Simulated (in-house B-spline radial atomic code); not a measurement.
# Ce²²⁺: excited configurations

How much energy does it take to promote electrons of Ce²²⁺ to other shells? Each configuration is solved by itself and compared with the reference.

Method: Dirac-Hartree-Fock, average of configuration, Fermi nucleus, basis-set limit. Code: in-house B-spline radial atomic code version 1.

## Step 1: The system

| Property | Result |
| --- | --- |
| element | cerium (Z = 58) |
| charge | +22 |
| electrons | 36 |
| configuration | [Ar] 3d10 4s2 4p6 |
| Hamiltonian | Dirac-Coulomb |
| nucleus | Fermi, rms radius 4.877 fm |

Outer shells as boxes (Hund's rule):

[Ar] 3d10 4s2 4p6
```
[Ar] core
3d [↑↓][↑↓][↑↓][↑↓][↑↓]
4s [↑↓]
4p [↑↓][↑↓][↑↓]
```

Settings, as recorded:

```ini
Z = 58
electrons = 36.0
configuration = [Ar] 3d10 4s2 4p6
hamiltonian = dirac
method = hf
spin_polarised = False
nucleus = fermi
rms_radius = 4.8771
mass_number = 140
atomic_mass = 139.905448433
speed_of_light = 137.035999084
```

This reference run was done before. Its total energy is -8654.779971 hartree, and its levels are (the highest eight at most):

```
orbital  occupation  energy (eV)  <r> (bohr)
  3s1/2           2     -2073.23      0.2747
  3p1/2           2     -1910.20      0.2645
  3p3/2           4     -1818.14      0.2759
  3d3/2           4     -1537.52      0.2474
  3d5/2           6     -1517.89      0.2510
  4s1/2           2      -844.61      0.5901
  4p1/2           2      -774.01      0.5974
  4p3/2           4      -749.71      0.6158
```

## Step 2: Run with [Ar] 3d10 4s1 4p6 7p1

Settings: those of step 1 with these lines changed.

```diff
@@ -2,3 +2,3 @@
 electrons = 36.0
-configuration = [Ar] 3d10 4s2 4p6
+configuration = [Ar] 3d10 4s1 4p6 7p1
 hamiltonian = dirac
```

Results of the run (chosen fields of its result record, rounded):

```text
status: converged
scf [iteration, energy, orbital gradient]:
  - [1, -8562.66397228, 4.72]
  - [2, -8626.71100685, 1.1]
  - [3, -8630.10857325, 0.424]
  - [4, -8630.62093534, 0.164]
  - [5, -8630.70535399, 0.0361]
  - [6, -8630.71028305, 0.000487]
  - [7, -8630.71028374, 3.69e-05]
  - [8, -8630.71028374, 8.96e-07]
  - [9, -8630.71028374, 1.81e-08]
energy [hartree]: {"total": -8630.71028374, "kinetic": 9273.34057113, "nuclear": -20150.4651441, "coulomb": 2428.44605601, "exact_exchange": -182.031766798}
breit [hartree]: {"gaunt": 8.168463, "retardation": -0.8463016, "frequency_dependence": -0.09541636}
qed [hartree]: {"self_energy": 5.66415, "uehling": -0.8349413, "wichmann_kroll": 0.02235363}
recoil [hartree]: 0.02268738
total_with_corrections [hartree]: -8618.60928959
orbitals [hartree, bohr; first row names the columns]:
  - ["name", "occ", "eps", "<r>"]
  - ["1s1/2", 2.0, -1519.5931, 0.024569]
  - ["2s1/2", 2.0, -267.78307, 0.10453]
  - ["2p1/2", 2.0, -253.66487, 0.087934]
  - ["2p3/2", 4.0, -237.17299, 0.094071]
  - ["3s1/2", 2.0, -77.358615, 0.27483]
  - ["3p1/2", 2.0, -71.415301, 0.26422]
  - ["3p3/2", 4.0, -68.024013, 0.27553]
  - ["3d3/2", 4.0, -57.740457, 0.24702]
  - ["3d5/2", 6.0, -57.016674, 0.2506]
  - ["4s1/2", 1.0, -32.024598, 0.58556]
  - ["4p1/2", 2.0, -29.24813, 0.59295]
  - ["4p3/2", 4.0, -28.337513, 0.61115]
  - ["7p1/2", 0.33333, -7.0134072, 2.4295]
  - ["7p3/2", 0.66667, -6.9111875, 2.466]
sum_r [bohr^k]: {"-1": 347.4284, "1": 12.15211, "2": 11.08066}
energy_minus_base [hartree]: 24.069687
energy_minus_base_with_corrections [hartree]: 24.0398755
```

Wall time 2.2 s (1 thread, shared host).

energy_minus_base is the energy less that of the reference run.

## Step 3: [Ne] 3s2 3p5 3d10 4s2 4p6 7f1

Settings: those of step 2 with these lines changed.

```diff
@@ -2,3 +2,3 @@
 electrons = 36.0
-configuration = [Ar] 3d10 4s1 4p6 7p1
+configuration = [Ne] 3s2 3p5 3d10 4s2 4p6 7f1
 hamiltonian = dirac
```

Main fields:

```text
status: converged
scf [iteration, energy, orbital gradient]:
  - [1, -8521.93889674, 4.49]
  - [2, -8589.39494448, 1.16]
  - [3, -8592.36258284, 0.448]
  - [4, -8592.83043067, 0.173]
  - [5, -8592.91306294, 0.0395]
  - [6, -8592.91705504, 0.000871]
  - [7, -8592.91705646, 3.84e-05]
  - [8, -8592.91705646, 1.54e-06]
  - [9, -8592.91705646, 1.57e-08]
energy [hartree]: {"total": -8592.91705646, "kinetic": 9234.92484756, "nuclear": -20036.6128937, "coulomb": 2387.1815007, "exact_exchange": -178.410511056}
breit [hartree]: {"gaunt": 8.085921, "retardation": -0.8335965, "frequency_dependence": -0.09310592}
qed [hartree]: {"self_energy": 5.68063, "uehling": -0.8377416, "wichmann_kroll": 0.02242617}
recoil [hartree]: 0.02270322
total_with_corrections [hartree]: -8580.86981953
orbitals [hartree, bohr; first row names the columns]:
  - ["name", "occ", "eps", "<r>"]
  - ["1s1/2", 2.0, -1521.621, 0.024567]
  - ["2s1/2", 2.0, -269.43227, 0.10445]
  - ["2p1/2", 2.0, -255.3287, 0.087959]
  - ["2p3/2", 4.0, -238.81389, 0.0941]
  - ["3s1/2", 2.0, -78.209794, 0.27339]
  - ["3p1/2", 1.6667, -72.479739, 0.26433]
  - ["3p3/2", 3.3333, -69.059353, 0.27568]
  - ["3d3/2", 4.0, -58.812919, 0.24519]
  - ["3d5/2", 6.0, -58.08209, 0.24871]
  - ["4s1/2", 2.0, -32.309448, 0.58165]
  - ["4p1/2", 2.0, -29.699856, 0.58623]
  - ["4p3/2", 4.0, -28.769096, 0.60392]
  - ["7f5/2", 0.42857, -5.8732842, 2.6751]
  - ["7f7/2", 0.57143, -5.8680629, 2.6778]
sum_r [bohr^k]: {"-1": 345.4655, "1": 12.6177, "2": 12.69542}
energy_minus_base [hartree]: 61.8629143
energy_minus_base_with_corrections [hartree]: 61.7793456
```

It took 2.9 s on 1 thread, shared host.

## Step 4: Configuration [Ne] 3s2 3p5 3d10 4s2 4p6 5d1

Settings: those of step 3 with these lines changed.

```diff
@@ -2,3 +2,3 @@
 electrons = 36.0
-configuration = [Ne] 3s2 3p5 3d10 4s2 4p6 7f1
+configuration = [Ne] 3s2 3p5 3d10 4s2 4p6 5d1
 hamiltonian = dirac
```

Main fields:

```text
status: converged
scf [iteration, energy, orbital gradient]:
  - [1, -8530.71515968, 4.47]
  - [2, -8596.77349547, 1.16]
  - [3, -8600.14518592, 0.441]
  - [4, -8600.66033199, 0.166]
  - [5, -8600.74581354, 0.0414]
  - [6, -8600.75078615, 0.000882]
  - [7, -8600.75078784, 2.95e-05]
  - [8, -8600.75078784, 9.47e-07]
  - [9, -8600.75078784, 2.38e-08]
energy [hartree]: {"total": -8600.75078784, "kinetic": 9242.76858128, "nuclear": -20070.8862784, "coulomb": 2405.91054664, "exact_exchange": -178.543637366}
breit [hartree]: {"gaunt": 8.089606, "retardation": -0.8343181, "frequency_dependence": -0.09308234}
qed [hartree]: {"self_energy": 5.680331, "uehling": -0.8377002, "wichmann_kroll": 0.02242505}
recoil [hartree]: 0.02271163
total_with_corrections [hartree]: -8588.70081484
orbitals [hartree, bohr; first row names the columns]:
  - ["name", "occ", "eps", "<r>"]
  - ["1s1/2", 2.0, -1521.0254, 0.024567]
  - ["2s1/2", 2.0, -268.84976, 0.10445]
  - ["2p1/2", 2.0, -254.74223, 0.087965]
  - ["2p3/2", 4.0, -238.22915, 0.094108]
  - ["3s1/2", 2.0, -77.681135, 0.27348]
  - ["3p1/2", 1.6667, -71.948073, 0.26443]
  - ["3p3/2", 3.3333, -68.530609, 0.2758]
  - ["3d3/2", 4.0, -58.277291, 0.24531]
  - ["3d5/2", 6.0, -57.547444, 0.24882]
  - ["4s1/2", 2.0, -31.84702, 0.58242]
  - ["4p1/2", 2.0, -29.239624, 0.58712]
  - ["4p3/2", 4.0, -28.312004, 0.60494]
  - ["5d3/2", 0.4, -13.749573, 1.1443]
  - ["5d5/2", 0.6, -13.677367, 1.1509]
sum_r [bohr^k]: {"-1": 346.0564, "1": 11.09866, "2": 6.086509}
energy_minus_base [hartree]: 54.0291829
energy_minus_base_with_corrections [hartree]: 53.9483502
```

Run time: 1.7 s. Hardware: 1 thread, shared host.

## Step 5: Run with [Ne] 3s2 3p5 3d10 4s2 4p6 5f1

Settings: those of step 4 with these lines changed.

```diff
@@ -2,3 +2,3 @@
 electrons = 36.0
-configuration = [Ne] 3s2 3p5 3d10 4s2 4p6 5d1
+configuration = [Ne] 3s2 3p5 3d10 4s2 4p6 5f1
 hamiltonian = dirac
```

Main fields:

```text
status: converged
scf [iteration, energy, orbital gradient]:
  - [1, -8528.04167228, 4.48]
  - [2, -8595.36483225, 1.16]
  - [3, -8598.40902416, 0.448]
  - [4, -8598.88603627, 0.172]
  - [5, -8598.96955158, 0.0397]
  - [6, -8598.97368469, 0.000862]
  - [7, -8598.97368615, 3.98e-05]
  - [8, -8598.97368616, 1.53e-06]
  - [9, -8598.97368616, 2.91e-08]
energy [hartree]: {"total": -8598.97368616, "kinetic": 9240.91833629, "nuclear": -20066.248318, "coulomb": 2404.8686898, "exact_exchange": -178.512394279}
breit [hartree]: {"gaunt": 8.085894, "retardation": -0.8337184, "frequency_dependence": -0.09308425}
qed [hartree]: {"self_energy": 5.680385, "uehling": -0.8377151, "wichmann_kroll": 0.02242545}
recoil [hartree]: 0.02271115
total_with_corrections [hartree]: -8586.92678836
orbitals [hartree, bohr; first row names the columns]:
  - ["name", "occ", "eps", "<r>"]
  - ["1s1/2", 2.0, -1521.1068, 0.024567]
  - ["2s1/2", 2.0, -268.90866, 0.10445]
  - ["2p1/2", 2.0, -254.80676, 0.087958]
  - ["2p3/2", 4.0, -238.2913, 0.094099]
  - ["3s1/2", 2.0, -77.692265, 0.27345]
  - ["3p1/2", 1.6667, -71.961953, 0.26439]
  - ["3p3/2", 3.3333, -68.543341, 0.27576]
  - ["3d3/2", 4.0, -58.295153, 0.24528]
  - ["3d5/2", 6.0, -57.564668, 0.2488]
  - ["4s1/2", 2.0, -31.857975, 0.58252]
  - ["4p1/2", 2.0, -29.250393, 0.58725]
  - ["4p3/2", 4.0, -28.323574, 0.60505]
  - ["5f5/2", 0.42857, -11.937756, 1.1811]
  - ["5f7/2", 0.57143, -11.922888, 1.183]
sum_r [bohr^k]: {"-1": 345.9765, "1": 11.13294, "2": 6.195207}
energy_minus_base [hartree]: 55.8062846
energy_minus_base_with_corrections [hartree]: 55.7223767
```

It took 2.2 s on 1 thread, shared host.

## Step 6: Run with [Ne] 3s2 3p5 3d10 4s2 4p6 6p1

Settings: those of step 5 with these lines changed.

```diff
@@ -2,3 +2,3 @@
 electrons = 36.0
-configuration = [Ne] 3s2 3p5 3d10 4s2 4p6 5f1
+configuration = [Ne] 3s2 3p5 3d10 4s2 4p6 6p1
 hamiltonian = dirac
```

Main fields:

```text
status: converged
scf [iteration, energy, orbital gradient]:
  - [1, -8526.38688181, 4.54]
  - [2, -8593.22857318, 1.2]
  - [3, -8596.43398895, 0.459]
  - [4, -8596.92894715, 0.176]
  - [5, -8597.01327218, 0.0412]
  - [6, -8597.01777209, 0.000791]
  - [7, -8597.01777346, 3.83e-05]
  - [8, -8597.01777347, 1.39e-06]
  - [9, -8597.01777347, 2.92e-08]
energy [hartree]: {"total": -8597.01777347, "kinetic": 9239.25733963, "nuclear": -20052.9426862, "coulomb": 2395.14402883, "exact_exchange": -178.476455751}
breit [hartree]: {"gaunt": 8.09123, "retardation": -0.8344761, "frequency_dependence": -0.09321929}
qed [hartree]: {"self_energy": 5.680795, "uehling": -0.8377333, "wichmann_kroll": 0.02242602}
recoil [hartree]: 0.02271145
total_with_corrections [hartree]: -8584.96603979
orbitals [hartree, bohr; first row names the columns]:
  - ["name", "occ", "eps", "<r>"]
  - ["1s1/2", 2.0, -1521.3462, 0.024567]
  - ["2s1/2", 2.0, -269.18723, 0.10445]
  - ["2p1/2", 2.0, -255.07956, 0.087963]
  - ["2p3/2", 4.0, -238.56664, 0.094104]
  - ["3s1/2", 2.0, -77.99067, 0.27341]
  - ["3p1/2", 1.6667, -72.26047, 0.26434]
  - ["3p3/2", 3.3333, -68.840866, 0.27569]
  - ["3d3/2", 4.0, -58.58931, 0.24523]
  - ["3d5/2", 6.0, -57.858835, 0.24874]
  - ["4s1/2", 2.0, -32.107617, 0.58181]
  - ["4p1/2", 2.0, -29.499341, 0.58636]
  - ["4p3/2", 4.0, -28.569319, 0.60409]
  - ["6p1/2", 0.33333, -10.088677, 1.6834]
  - ["6p3/2", 0.66667, -9.9125649, 1.714]
sum_r [bohr^k]: {"-1": 345.747, "1": 11.64666, "2": 7.831037}
energy_minus_base [hartree]: 57.7621973
energy_minus_base_with_corrections [hartree]: 57.6831253
```

Wall time 1.4 s (1 thread, shared host).

## Step 7: All configurations in order

| net move | configuration | energy above the reference (eV) | with Breit, QED, recoil (eV) | largest <r> (bohr) |
| --- | --- | --- | --- | --- |
| 4s → 7p | [Ar] 3d10 4s1 4p6 7p1 | 654.97 | 654.16 | 2.47 |
| 3p → 5d | [Ne] 3s2 3p5 3d10 4s2 4p6 5d1 | 1470.21 | 1468.01 | 1.15 |
| 3p → 5f | [Ne] 3s2 3p5 3d10 4s2 4p6 5f1 | 1518.57 | 1516.28 | 1.18 |
| 3p → 6p | [Ne] 3s2 3p5 3d10 4s2 4p6 6p1 | 1571.79 | 1569.64 | 1.71 |
| 3p → 7f | [Ne] 3s2 3p5 3d10 4s2 4p6 7f1 | 1683.38 | 1681.10 | 2.68 |

Quantum defects of the promoted electron, δ = n − ζ/√(−2ε) with ζ = 23 and ε its orbital energy in hartree:

| promotion | δ |
| --- | --- |
| 4s → 7p | 0.829 |
| 3p → 5d | 0.607 |
| 3p → 5f | 0.291 |
| 3p → 6p | 0.850 |
| 3p → 7f | 0.288 |

What this shows: At the bottom stands 4s → 7p (654.97 eV), at the top 3p → 7f (1683.38 eV). 4 of them lie more than 2 % above the ionisation threshold that Koopmans' theorem gives (749.71 eV), where such states can decay by emitting an electron. Two partly filled shells share a symmetry and can mix in the average, which may lower the energy, for: 3p → 6p. These are averages over configurations, without correlation, not spectroscopic levels.
